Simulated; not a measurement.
# InTe3: a trial structure relaxed

Aim: relax InTe3 from this start, AlF3 type (R-3c, No. 167), and see where it ends.

Method: DFT PBE, scalar-relativistic, plane waves, PAW.

## Step 1: The system as given

Symmetry: R-3c, No. 167, trigonal system. Conventional cell: a = 7.171 Å, b = 7.171 Å, c = 18.102 Å, α = 90.00°, β = 90.00°, γ = 120.00°. In (site symmetry -3) has 6 Te at 2.61 Å as nearest neighbours. Te (site symmetry 2) has 2 In at 2.61 Å as nearest neighbours.

Coordinates:

```
CELL_PARAMETERS angstrom
3.58556 2.07012 6.03407
-3.58556 2.07012 6.03407
0.00000 -4.14024 6.03407
ATOMIC_POSITIONS crystal
In 0.50000 0.50000 0.50000
In 0.00000 0.00000 0.00000
Te 0.17750 0.32250 0.75000
Te 0.75000 0.17750 0.32250
Te 0.32250 0.75000 0.17750
Te 0.82250 0.67750 0.25000
Te 0.25000 0.82250 0.67750
Te 0.67750 0.25000 0.82250
```

## Step 2: Probe: one point at the start

The input, input.yaml:

```yaml
crystal:
  lattice:
    - [3.5855555565, 2.0701214656, 6.0340734699]
    - [-3.5855555565, 2.0701214656, 6.0340734699]
    - [0.0, -4.1402429314, 6.0340734699]
  atoms:
    - { symbol: In, position: [0.5, 0.5, 0.5] }
    - { symbol: In, position: [0.0, 0.0, 0.0] }
    - { symbol: Te, position: [0.1775, 0.3225, 0.75] }
    - { symbol: Te, position: [0.75, 0.1775, 0.3225] }
    - { symbol: Te, position: [0.3225, 0.75, 0.1775] }
    - { symbol: Te, position: [0.8225, 0.6775, 0.25] }
    - { symbol: Te, position: [0.25, 0.8225, 0.6775] }
    - { symbol: Te, position: [0.6775, 0.25, 0.8225] }
basis:
  ecutwfc: 420
kpoints:
  mp_grid: { grid: [3, 3, 3] }
hamiltonian:
  xc: pbe
scf:
  occupations: { method: gaussian, width: 0.1 }
  lower_state_search: "off"
output:
  forces: true
  stress: true
  eigenvalues: true
```

Output, shortened:

```text
Warning: RAYON_NUM_THREADS=1 ignored (pool sized by the plan → 1); use --threads N
[...]
Pseudopotentials: kind: paw
Pseudopotential: In, paw, valence charge 13, recommended cutoff 420 eV (normal), In.paw
Pseudopotential: Te, paw, valence charge 16, recommended cutoff 420 eV (normal), Te.paw
Functional definition: PBE
[...]
Crystal: 8 atoms, lattice volume = 268.729 Å³
Basis set: ecut = 420 eV, 5229 PW (Γ), exchange–correlation on 100×100×100 points (8 copies of the dense FFT grid, shifted against one another)
Bands: 74, of which v1, the nominal top of the filled ones, is band 61 counted from 1 (60 counted from 0)
Symmetry: 12 space group operations
Space group: R-3c (ITA 167), of the structure as read, at distance tolerance 6.5e-5 Å
[...]
Entropy (-TS):   -0.048663 eV (-6.083 meV/atom)
Fermi energy:    7.671866 eV
[...]
--- Forces (eV/Å), atoms counted from 1 ---
  atom   1  In    -0.00000000    -0.00000000    -0.00000000
  atom   2  In     0.00000000    -0.00000000    -0.00000000
  atom   3  Te    -1.10023446     0.00000000     0.00000000
  atom   4  Te     0.55011723    -0.95283099    -0.00000000
  atom   5  Te     0.55011723     0.95283099     0.00000000
  atom   6  Te     1.10023446    -0.00000000     0.00000000
  atom   7  Te    -0.55011723     0.95283099     0.00000000
  atom   8  Te    -0.55011723    -0.95283099    -0.00000000
[...]
--- Stress (GPa, compression-positive) ---
       15.522155      -0.000000       0.000000
       -0.000000      15.522155      -0.000000
        0.000000      -0.000000      15.819445
  P = ⅓ Tr σ = 15.6213 GPa (156.213 kbar)
--- Band table (eV; the first three rows and the last of 6) ---
[...]
```

Wall time 10 s (1 thread of an Arm CPU, shared host); peak memory 0.52 GiB.

From the probe: pressure 15.6 GPa, largest force 1.10 eV/Å, gap on this mesh none (metal). With stress or forces this large, a rough relaxation on a coarse mesh goes ahead of the careful one.

[end of part 1 of 3]
